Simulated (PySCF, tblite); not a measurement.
# CH₄AlBO₆, a small gas-phase stand-in for a defect centre: NMR shifts, core binding energies and electronic excitations, part 2 of 2

tblite 0.8.0 and PySCF 2.14.0. Atoms count from 0, parts from 1. The steps go on from the part before.

## 5. Core-electron binding energies: SCAN, X2C

The job: settings as JSON, then the geometry in Å.

```
{"job": {"kind": "xps", "holes": 5}, "charge": 0, "multiplicity": 1}
C      2.136402     0.936641    -0.122412
O      1.072832     1.648178    -0.750780
B     -0.246273     1.390560    -0.860215
O     -0.821140     0.218430    -0.311268
O     -1.122710     2.201015    -1.483582
O      1.703809    -0.126771     0.407004
Al     0.197984    -1.074344     0.653823
O      0.101897    -2.462861    -0.323785
O     -0.446349    -0.943608     2.223968
H     -1.776842     0.151814    -0.443861
H     -0.692264     2.987266    -1.838440
H      0.278583    -3.370599    -0.082408
H     -0.376466    -1.573652     2.939632
```

Method: delta-SCF UKS SCAN, pcX-2 on the ionised atom, pcseg-1 elsewhere, spin-free X2C.

The log of the run:

```text
ground state, core basis on atom 0 (C), 181 functions
  cycle   1  E = -759.45865109  |g| = 1.45e+00
  cycle   2  E = -758.54843626  |g| = 2.58e+00
  cycle   3  E = -759.82612546  |g| = 2.85e-01
  cycle   4  E = -759.84085783  |g| = 1.42e-01
  cycle   5  E = -759.84387179  |g| = 6.48e-02
  cycle   6  E = -759.84466092  |g| = 1.47e-02
  cycle   7  E = -759.84470081  |g| = 4.88e-03
  cycle   8  E = -759.84470096  |g| = 1.83e-03
  cycle   9  E = -759.84470395  |g| = 4.20e-04
  E(ground) = -759.90282103 Eh
hole in C 1s of atom 0
  cycle   1  E = -748.50565076  |g| = 1.47e+00
  cycle   2  E = -741.11648565  |g| = 3.47e+00
  cycle   3  E = -748.40900330  |g| = 1.23e+00
  cycle   4  E = -748.83959325  |g| = 6.79e-01
  cycle   5  E = -748.79457005  |g| = 6.99e-01
  cycle   6  E = -749.02812241  |g| = 2.28e-01
  cycle   7  E = -749.04785078  |g| = 1.23e-01
  cycle   8  E = -749.04836770  |g| = 1.01e-01
  cycle   9  E = -749.05469920  |g| = 1.40e-02
  cycle  10  E = -749.05444561  |g| = 2.53e-02
  cycle  11  E = -749.05485612  |g| = 8.56e-03
  cycle  12  E = -749.05487144  |g| = 7.73e-03
  cycle  13  E = -749.05490300  |g| = 2.55e-03
  cycle  14  E = -749.05490660  |g| = 8.31e-04
  cycle  15  E = -749.05490699  |g| = 3.06e-04
  E(ion) = -749.11108447 Eh   <S^2> = 0.9692   hole on atom = 1.000   binding energy = 293.658 eV
ground state, core basis on atom 1 (O), 181 functions
  cycle   1  E = -759.86952446  |g| = 1.05e-01
  cycle   2  E = -759.86751871  |g| = 1.18e-01
  cycle   3  E = -759.86930396  |g| = 6.41e-02
  cycle   4  E = -759.87002107  |g| = 1.40e-02
  cycle   5  E = -759.87005529  |g| = 2.10e-03
  cycle   6  E = -759.87005498  |g| = 5.32e-04
  cycle   7  E = -759.87005537  |g| = 1.27e-04
  E(ground) = -759.92599166 Eh
hole in O 1s of atom 1
  cycle   1  E = -739.23531499  |g| = 2.23e+00
  cycle   2  E = -738.30874972  |g| = 2.45e+00
  cycle   3  E = -739.80513742  |g| = 7.97e-01
  cycle   4  E = -739.89765928  |g| = 6.51e-01
  cycle   5  E = -740.05299319  |g| = 1.45e-01
  cycle   6  E = -740.05867093  |g| = 7.68e-02
  cycle   7  E = -740.06080676  |g| = 1.31e-02
  cycle   8  E = -740.06085532  |g| = 7.82e-03
  cycle   9  E = -740.06088150  |g| = 2.01e-03
  cycle  10  E = -740.06088510  |g| = 1.05e-03
  cycle  11  E = -740.06088811  |g| = 8.72e-04
  cycle  12  E = -740.06088878  |g| = 6.00e-04
  cycle  13  E = -740.06089080  |g| = 5.30e-04
  cycle  14  E = -740.06089512  |g| = 4.70e-04
  E(ion) = -740.11690811 Eh   <S^2> = 0.7663   hole on atom = 1.000   binding energy = 539.033 eV
ground state, core basis on atom 2 (B), 181 functions
  cycle   1  E = -759.83950430  |g| = 1.13e-01
  cycle   2  E = -759.83415153  |g| = 2.00e-01
  cycle   3  E = -759.84128315  |g| = 3.03e-02
  cycle   4  E = -759.84141164  |g| = 1.79e-02
  cycle   5  E = -759.84147064  |g| = 4.59e-03
  cycle   6  E = -759.84147418  |g| = 8.18e-04
  cycle   7  E = -759.84147299  |g| = 2.28e-04
  E(ground) = -759.90065779 Eh
hole in B 1s of atom 2
  cycle   1  E = -752.12147190  |g| = 1.18e+00
  cycle   2  E = -748.28423585  |g| = 2.81e+00
  cycle   3  E = -752.29374503  |g| = 7.10e-01
  cycle   4  E = -752.43790204  |g| = 4.22e-01
  cycle   5  E = -752.49579323  |g| = 1.55e-01
  cycle   6  E = -752.50140943  |g| = 9.59e-02
  cycle   7  E = -752.50530028  |g| = 1.71e-02
  cycle   8  E = -752.50540085  |g| = 9.74e-03
  cycle   9  E = -752.50543588  |g| = 5.78e-03
  cycle  10  E = -752.50545276  |g| = 1.94e-03
  cycle  11  E = -752.50546068  |g| = 1.76e-03
  cycle  12  E = -752.50546646  |g| = 1.33e-03
  cycle  13  E = -752.50547136  |g| = 1.18e-03
  cycle  14  E = -752.50547448  |g| = 1.19e-03
  cycle  15  E = -752.50547301  |g| = 1.18e-03
  cycle  16  E = -752.50544495  |g| = 1.05e-03
  cycle  17  E = -752.50542965  |g| = 2.05e-03
  cycle  18  E = -752.50543165  |g| = 1.81e-03
  cycle  19  E = -752.50543155  |g| = 1.83e-03
  cycle  20  E = -752.50543272  |g| = 1.47e-03
  cycle  21  E = -752.50543203  |g| = 1.44e-03
  cycle  22  E = -752.50543289  |g| = 1.32e-03
  cycle  23  E = -752.50543122  |g| = 1.35e-03
  cycle  24  E = -752.50543282  |g| = 1.07e-03
  cycle  25  E = -752.50543269  |g| = 2.98e-04
  E(ion) = -752.56443399 Eh   <S^2> = 0.7843   hole on atom = 1.000   binding energy = 199.629 eV
ground state, core basis on atom 3 (O), 181 functions
  cycle   1  E = -759.87147601  |g| = 1.04e-01
  cycle   2  E = -759.87048562  |g| = 9.39e-02
  cycle   3  E = -759.87153570  |g| = 4.90e-02
  cycle   4  E = -759.87191393  |g| = 8.82e-03
  cycle   5  E = -759.87192962  |g| = 1.24e-03
  cycle   6  E = -759.87192923  |g| = 4.45e-04
  E(ground) = -759.92670541 Eh
hole in O 1s of atom 3
  cycle   1  E = -739.16464613  |g| = 2.22e+00
  cycle   2  E = -736.75014574  |g| = 2.67e+00
  cycle   3  E = -737.37882239  |g| = 1.71e+00
  cycle   4  E = -739.69442109  |g| = 8.00e-01
  cycle   5  E = -739.93112384  |g| = 2.62e-01
  cycle   6  E = -739.95391075  |g| = 1.61e-01
  cycle   7  E = -739.96201585  |g| = 7.64e-02
  cycle   8  E = -739.96410343  |g| = 2.08e-02
  cycle   9  E = -739.96427343  |g| = 3.35e-03
  cycle  10  E = -739.96427646  |g| = 1.15e-03
  cycle  11  E = -739.96427803  |g| = 8.05e-04
  cycle  12  E = -739.96427884  |g| = 2.20e-04
  E(ion) = -740.02047383 Eh   <S^2> = 0.7613   hole on atom = 1.000   binding energy = 541.676 eV
ground state, core basis on atom 5 (O), 181 functions
  cycle   1  E = -759.87010332  |g| = 1.38e-01
  cycle   2  E = -759.86515409  |g| = 1.97e-01
  cycle   3  E = -759.87164680  |g| = 4.75e-02
  cycle   4  E = -759.87182707  |g| = 3.51e-02
  cycle   5  E = -759.87205303  |g| = 3.48e-03
  cycle   6  E = -759.87205192  |g| = 1.09e-03
  cycle   7  E = -759.87205502  |g| = 1.37e-04
  E(ground) = -759.92716542 Eh
hole in O 1s of atom 5
  cycle   1  E = -739.24631764  |g| = 2.23e+00
  cycle   2  E = -738.42002894  |g| = 2.40e+00
  cycle   3  E = -739.83512203  |g| = 7.63e-01
  cycle   4  E = -739.92190266  |g| = 6.15e-01
  cycle   5  E = -740.06515132  |g| = 1.10e-01
  cycle   6  E = -740.06768889  |g| = 7.24e-02
  cycle   7  E = -740.06956910  |g| = 1.36e-02
  cycle   8  E = -740.06963854  |g| = 5.37e-03
  cycle   9  E = -740.06965038  |g| = 1.79e-03
  cycle  10  E = -740.06965104  |g| = 7.27e-04
  cycle  11  E = -740.06965116  |g| = 4.08e-04
  E(ion) = -740.12410417 Eh   <S^2> = 0.7625   hole on atom = 1.000   binding energy = 538.869 eV
```

Run time: 26 s. Hardware: 1 thread of AMD EPYC 9R45, shared host; peak memory 0.71 GiB.

The holes in one table. −ε is the ground-state orbital energy:

| hole | stands for | environment | ΔSCF (eV) | −ε (eV) | ⟨S²⟩ |
| --- | --- | --- | --- | --- | --- |
| C1s on C0 | C0 | carbon bonded to 2 O | 293.66 (doubtful) | 276.1 | 0.969 |
| O1s on O1 | O1 | oxygen bonded to C, B | 539.03 | 517.5 | 0.766 |
| B1s on B2 | B2 | boron bonded to 3 O | 199.63 | 183.2 | 0.784 |
| O1s on O3 | O3 | oxygen bonded to Al, B, H | 541.68 | 519.5 | 0.761 |
| O1s on O5 | O5 | oxygen bonded to C, Al | 538.87 | 517.2 | 0.763 |

Doubtful: the ion did not converge, its hole moved, or its ⟨S²⟩ is well above 0.75.

## 6. Excited states and response: CAM-B3LYP/def2-SVPD

Settings changed since step 5:

```diff
@@ -1,2 +1,2 @@
-{"job": {"kind": "xps", "holes": 5}, "charge": 0, "multiplicity": 1}
+{"job": {"kind": "uv", "xc": "CAM-B3LYP", "basis": "def2-SVPD", "nstates": 6, "ntriplets": 2, "ip": true}, "charge": 0, "multiplicity": 1}
 C      2.136402     0.936641    -0.122412
```

With the program's defaults for keys left out, this is: TDDFT CAM-B3LYP/def2-SVPD, vertical, gas phase, core orbitals frozen in the response.

The log of the run:

```text
coarse grid: 12792 points
cycle   1  E = -758.3115897351  dE =  1.531e+00  |g| = 1.422e+00  |ddm| = 6.733e+00
cycle   2  E = -758.0819930159  dE =  2.296e-01  |g| = 1.840e+00  |ddm| = 7.469e+00
cycle   3  E = -758.6913290600  dE = -6.093e-01  |g| = 1.194e-01  |ddm| = 3.771e+00
cycle   4  E = -758.6933061526  dE = -1.977e-03  |g| = 6.992e-02  |ddm| = 3.288e-01
cycle   5  E = -758.6941621820  dE = -8.560e-04  |g| = 1.441e-02  |ddm| = 1.222e-01
cycle   6  E = -758.6941976379  dE = -3.546e-05  |g| = 7.180e-03  |ddm| = 4.144e-02
cycle   7  E = -758.6942073837  dE = -9.746e-06  |g| = 1.480e-03  |ddm| = 1.289e-02
final grid: 123048 points
cycle   8  E = -758.8440290021  dE = -4.398e-05  |g| = 3.996e-03  |ddm| = 1.110e-01
cycle   9  E = -758.8440274119  dE =  1.590e-06  |g| = 5.236e-03  |ddm| = 1.109e-02
cycle  10  E = -758.8440321569  dE = -4.745e-06  |g| = 4.336e-04  |ddm| = 5.330e-03
cycle  11  E = -758.8440321756  dE = -1.872e-08  |g| = 3.738e-04  |ddm| = 9.071e-04
cycle  12  E = -758.8440322010  dE = -2.536e-08  |g| = 3.941e-05  |ddm| = 4.922e-04
cycle  13  E = -758.8440322014  dE = -3.947e-10  |g| = 2.089e-05  |ddm| = 1.135e-04
converged SCF energy = -758.8440322014

Static polarisability (au): isotropic 67.290, principal 56.739 69.216 75.915

Singlet excitations
state   eV       nm        f      main configurations
  1   4.1218    300.8   0.01534   H->L+2 0.96
  2   5.5988    221.4   0.02388   H->L 0.94
  3   6.2233    199.2   0.00909   H->L+1 0.92
  4   6.8192    181.8   0.01904   H->L+3 0.94
  5   7.0209    176.6   0.01120   H->L+6 0.56, H-4->L+2 0.20, H->L+10 0.10
  6   7.1083    174.4   0.00299   H-4->L+2 0.70, H->L+6 0.13

Triplet excitations (Tamm-Dancoff, eV): 2.2494 5.4253
Vertical ionisation energy (delta-SCF) = 8.9314 eV
Vertical electron affinity (delta-SCF) = -0.3945 eV
```

It took 65 s on 1 thread of AMD EPYC 9R45, shared host; peak memory 1.2 GiB.

The orbitals next to the gap, with their largest atomic shares:

| orbital | eV | atoms |
| --- | --- | --- |
| HOMO−3 | -10.92 | O7 41 %, O8 40 %, Al6 7 % |
| HOMO−2 | -10.82 | O8 42 %, O7 42 %, Al6 7 % |
| HOMO−1 | -10.33 | O7 43 %, O8 43 % |
| HOMO | -7.88 | C0 56 %, O5 22 %, O1 15 % |
| LUMO | -0.13 | Al6 32 %, B2 21 %, O3 11 % |
| LUMO+1 | 0.44 | Al6 22 %, B2 17 %, O4 12 % |
| LUMO+2 | 0.48 | C0 46 %, O5 20 %, O1 12 % |

With each of the 6 states as a Gaussian band of 0.4 eV half-width at 1/e, the curve within the window shown has maxima at 300 nm (ε 620), 220 nm (ε 1,000), 179 nm (ε 1,300) L/(mol cm). Beyond the last state computed it falls off for lack of states. The curve at chosen wavelengths:

(nm, ε (L/mol/cm)): (167, 335), (174, 1008), (182, 1215), (189, 809), (196, 568), (204, 586), (211, 787), (219, 998), (226, 893), (233, 583), (241, 256), (248, 102), (255, 52), (263, 79), (270, 163), (277, 291), (285, 455), (292, 568), (299, 620), (307, 592), (314, 510), (322, 386), (329, 280), (336, 190), (344, 114), (351, 69)

Ground-state properties from the same run:

| property | computed |
| --- | --- |
| dipole moment (D) | 4.30 |
| polarisability (Å³) | 9.97 |
| HOMO–LUMO gap (eV) | 7.75 |
| −ε(HOMO) (eV) | 7.88 |

## 7. Results

The summary covers parts 1 to 2.

| quantity | value |
| --- | --- |
| rotational constants (main isotopes) | 2.17, 1.05, 0.91 GHz |
| 13C shifts against TMS (PBE0/pcSseg-1) | 312.0 ppm |
| 1H shifts against TMS (PBE0/pcSseg-1) | 4.64, 3.97, 1.06, 1.02 ppm |
| 17O shifts against H2O (PBE0/pcSseg-1) | 382.1, 292.2, 93.5, 81.4, 11.4, 10.7 ppm |
| 11B shifts against BF3·OEt2 (PBE0/pcSseg-1) | 13.1 ppm |
| 27Al shifts against AlH4- (PBE0/pcSseg-1) | -24.4 ppm |
| O1s binding energies, SCAN/pcX-2 (standing for 3 of 6 atoms) | O3 541.68, O1 539.03, O5 538.87 eV |
| B1s binding energies, SCAN/pcX-2 | B2 199.63 eV |
| lowest singlet (CAM-B3LYP/def2-SVPD) | 4.12 eV (301 nm), f = 0.015 |
| brightest single state of those computed | state 2, 5.60 eV, f = 0.024 |
| lowest triplet | 2.25 eV |
| vertical ionisation energy (ΔSCF) | 8.93 eV |
| vertical electron affinity (ΔSCF) | -0.39 eV (unbound: the value hangs on the basis) |

What this shows: On relaxing, metal atoms bound new neighbours (O3–Al6). The start of the PBE0/def2-SVP relaxation was shaken at random by about 0.01 Å, so part of the energy gained, and of the first lengths quoted, undoes that. The optimisation took 15 steps and gained 0.352 eV; among the close pairs (by a distance rule), Al6–O7 changed most, from 1.643 to 1.701 Å (PBE0/def2-SVP). At PBE0/pcSseg-1: The widest tensor belongs to O5: span 540 ppm, with a paramagnetic part of -447 ppm. At SCAN/pcX-2: The O1s levels kept as sound span 2.81 eV, from O5 (oxygen bonded to C, Al) up to O3 (oxygen bonded to Al, B, H). Only 3 of the 6 O atoms are covered by sound results. The first singlet state (HOMO→LUMO+2 0.96) lies at 4.12 eV and is weak; of the 6 states computed, the strongest absorption comes from state 2 at 5.60 eV. The lowest triplet lies 1.87 eV below the lowest singlet (triplets in Tamm-Dancoff, singlets in full TDDFT). ΔSCF puts the ionisation energy at 8.93 eV, 1.05 eV above −ε(HOMO). A capped cluster stands for the solid here, so long-range fields and strain are missing, and bands or shifts of the capping hydrogens have no counterpart in it.
